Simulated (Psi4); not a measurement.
**MP2/def2-SVP (core potential, density fitting for correlation, ints tolerance 1e-10, sweep point 5) run of BrRb (RbBr)**

Aim: the vertical electron affinity of BrRb (RbBr) at MP2/def2-SVP (core potential, density fitting for correlation, ints tolerance 1e-10, sweep point 5), from 2 runs. The job is set up through a Python script.

The results are computed with Psi4 1.11.

### 1 Starting point

BrRb: 2 atoms, total charge 0, spin state singlet. As SMILES, `[Br][Rb]`. Geometry: the measured bond length.

Bond lengths: Br1–Rb2 2.945 Å.

### 2 A single-point energy at MP2/def2-SVP (core potential, density fitting for correlation, ints tolerance 1e-10, sweep point 5)

File calc.py:

```python
import psi4

psi4.set_memory('1600 MB')
psi4.set_num_threads(1)
psi4.core.set_output_file('run.log', False)

m = psi4.geometry("""
0 1
Br     0.00000000     0.00000000     0.00000000
Rb     0.00000000     0.00000000     5.56475967
units bohr
symmetry c1
""")

psi4.set_options({
    'basis': 'def2-SVP',
    'puream': True,
    'scf_type': 'direct',
    'num_frozen_docc': 9,
    'ints_tolerance': 1e-10,
    'maxiter': 60,
})

e_tot = psi4.energy('mp2', molecule=m)
print(f'total energy {e_tot:.8f} hartree = {e_tot * 27.211386:.5f} eV')
```

Started as:

```bash
python calc.py
```

run.log:

```text
=> Loading Basis Set <=

    Name: DEF2-SVP
    Role: ORBITAL
    Keyword: BASIS

    !!!  WARNING: ECP capability is in beta. Please check occupations closely.  !!!

         ---------------------------------------------------------
                                   SCF
                              RHF Reference
                        1 Threads,   1525 MiB Core
         ---------------------------------------------------------

  ==> Geometry <==

    Molecular point group: c1
    Full point group: C_inf_v

    Geometry (in Bohr), charge = 0, multiplicity = 1:

[... 101 lines left out ...]
   @DF-RHF iter   2: -2595.92720187161240   -1.99549e-01   1.14212e-02 DIIS/ADIIS
[... 3 lines left out ...]
   @DF-RHF iter   6: -2595.99233345576067   -2.42894e-06   4.22600e-06 DIIS
[... 3 lines left out ...]
   @DF-RHF iter  10: -2595.99233363225358   -3.63798e-12   5.37338e-09 DIIS
[... 15 lines left out ...]
   @RHF iter  13: -2595.99240071173881   -1.35060e-10   5.93523e-08 DIIS
[... 29 lines left out ...]
    Final Occupation by Irrep:
[... 11 lines left out ...]
    Two-Electron Energy =                1087.5299263363467617
[... 17 lines left out ...]
 Dipole Z            :         81.3203544          -76.8205798            4.4997746
[... 40 lines left out ...]
	-----------------------------------------------------------
	 ==================> DF-MP2 Energies <====================
	-----------------------------------------------------------
	 Reference Energy          =   -2595.9924007117565452 [Eh]
	 Singles Energy            =      -0.0000000000000000 [Eh]
	 Same-Spin Energy          =      -0.0908509448364859 [Eh]
	 Opposite-Spin Energy      =      -0.1946550116384000 [Eh]
	 Correlation Energy        =      -0.2855059564748859 [Eh]
	 Total Energy              =   -2596.2779066682314806 [Eh]
	-----------------------------------------------------------
	 ================> DF-SCS-MP2 Energies <==================
	-----------------------------------------------------------
	 SCS Same-Spin Scale       =       0.3333333333333333 [-]
	 SCS Opposite-Spin Scale   =       1.2000000000000000 [-]
	 SCS Same-Spin Energy      =      -0.0302836482788286 [Eh]
	 SCS Opposite-Spin Energy  =      -0.2335860139660800 [Eh]
	 SCS Correlation Energy    =      -0.2638696622449086 [Eh]
	 SCS Total Energy          =   -2596.2562703740013603 [Eh]
	-----------------------------------------------------------

	total time  =          0 seconds =       0.00 minutes
```

The script printed:

```text
total energy -2596.27790667 hartree = -70648.32028 eV
```

Wall time 3.3 s (1 thread of Intel Xeon Platinum 8375C at 2.90GHz (Ice Lake), shared host); peak memory 0.21 GiB.

### 3 The doublet anion

File run.py:

```python
import psi4

psi4.set_memory('1600 MB')
psi4.set_num_threads(1)
psi4.core.set_output_file('brrb.out', False)

mol = psi4.geometry("""
-1 2
Br     0.00000000     0.00000000     0.00000000
Rb     0.00000000     0.00000000     5.56475967
units au
symmetry c1
""")

psi4.set_options(dict(reference='uhf', puream=True, scf_type='direct', num_frozen_docc=9, ints_tolerance=1e-10, maxiter=100))

E = psi4.energy("mp2/def2-SVP")
print('E =', round(E, 9))
```

Started as:

```bash
python run.py
```

brrb.out:

```text
=> Loading Basis Set <=

    Name: DEF2-SVP
    Role: ORBITAL
    Keyword: BASIS

    !!!  WARNING: ECP capability is in beta. Please check occupations closely.  !!!

         ---------------------------------------------------------
                                   SCF
                              UHF Reference
                        1 Threads,   1525 MiB Core
         ---------------------------------------------------------

  ==> Geometry <==

    Molecular point group: c1
    Full point group: C_inf_v

    Geometry (in Bohr), charge = -1, multiplicity = 2:

[... 102 lines left out ...]
   @DF-UHF iter   3: -2596.00106780112355   -7.21442e-02   6.95732e-04 DIIS/ADIIS
[... 4 lines left out ...]
   @DF-UHF iter   8: -2596.00602827775174   -5.33669e-06   4.27263e-06 DIIS
[... 5 lines left out ...]
  DF guess converged.
[... 15 lines left out ...]
   @UHF iter  17: -2596.00610050884097   -4.54747e-12   9.25256e-09 DIIS
[... 7 lines left out ...]
   @S   Expected:                5.000000000E-01
[... 53 lines left out ...]
    One-Electron Energy =               -3745.0378517107551488
[... 27 lines left out ...]
 Dipole Z            :         75.0518877          -76.8205798           -1.7686921
[... 31 lines left out ...]
	-----------------------------------------------------------
	 ==================> DF-MP2 Energies <====================
	-----------------------------------------------------------
	 Reference Energy          =   -2596.0061005088409729 [Eh]
	 Singles Energy            =      -0.0000000000000000 [Eh]
	 Same-Spin Energy          =      -0.0923525697427909 [Eh]
	 Opposite-Spin Energy      =      -0.1961311828008018 [Eh]
	 Correlation Energy        =      -0.2884837525435927 [Eh]
	 Total Energy              =   -2596.2945842613844434 [Eh]
	-----------------------------------------------------------
	 ================> DF-SCS-MP2 Energies <==================
	-----------------------------------------------------------
	 SCS Same-Spin Scale       =       0.3333333333333333 [-]
	 SCS Opposite-Spin Scale   =       1.2000000000000000 [-]
	 SCS Same-Spin Energy      =      -0.0307841899142636 [Eh]
	 SCS Opposite-Spin Energy  =      -0.2353574193609621 [Eh]
	 SCS Correlation Energy    =      -0.2661416092752257 [Eh]
	 SCS Total Energy          =   -2596.2722421181160826 [Eh]
	-----------------------------------------------------------

	total time  =          0 seconds =       0.00 minutes
```

Standard output:

```text
E = -2596.294584261
```

Run time: 3.3 s. Hardware: 1 thread of Intel Xeon Platinum 8375C at 2.90GHz (Ice Lake), shared host; peak memory 0.21 GiB.

### 4 What came out

Level: MP2/def2-SVP (core potential, density fitting for correlation, ints tolerance 1e-10, sweep point 5), 9 core orbitals frozen.

| quantity | value |
| --- | --- |
| singlet BrRb: total energy | -2596.27791 Eh |
| singlet BrRb: HOMO energy (Hartree–Fock orbitals) | -8.23 eV |
| singlet BrRb: LUMO energy (Hartree–Fock orbitals) | -0.33 eV |
| singlet BrRb: HOMO–LUMO gap (Hartree–Fock orbitals) | 7.91 eV |
| singlet BrRb: correlation energy (9 core orbitals frozen) | -285.5 mEh |
| doublet anion: total energy | -2596.29458 Eh |
| doublet anion: HOMO energy (Hartree–Fock orbitals) (highest over α and β) | -0.42 eV |
| doublet anion: LUMO energy (Hartree–Fock orbitals) (lowest over α and β) | 3.18 eV |
| doublet anion: correlation energy (9 core orbitals frozen) | -288.5 mEh |
| doublet anion: ⟨S²⟩ | 0.750 |
| vertical electron affinity (to the doublet anion) | 0.454 eV |

**Reading.** At fixed nuclei the extra electron is bound by 0.45 eV (43.8 kJ/mol). The basis has no diffuse functions, so the error can pass this value.
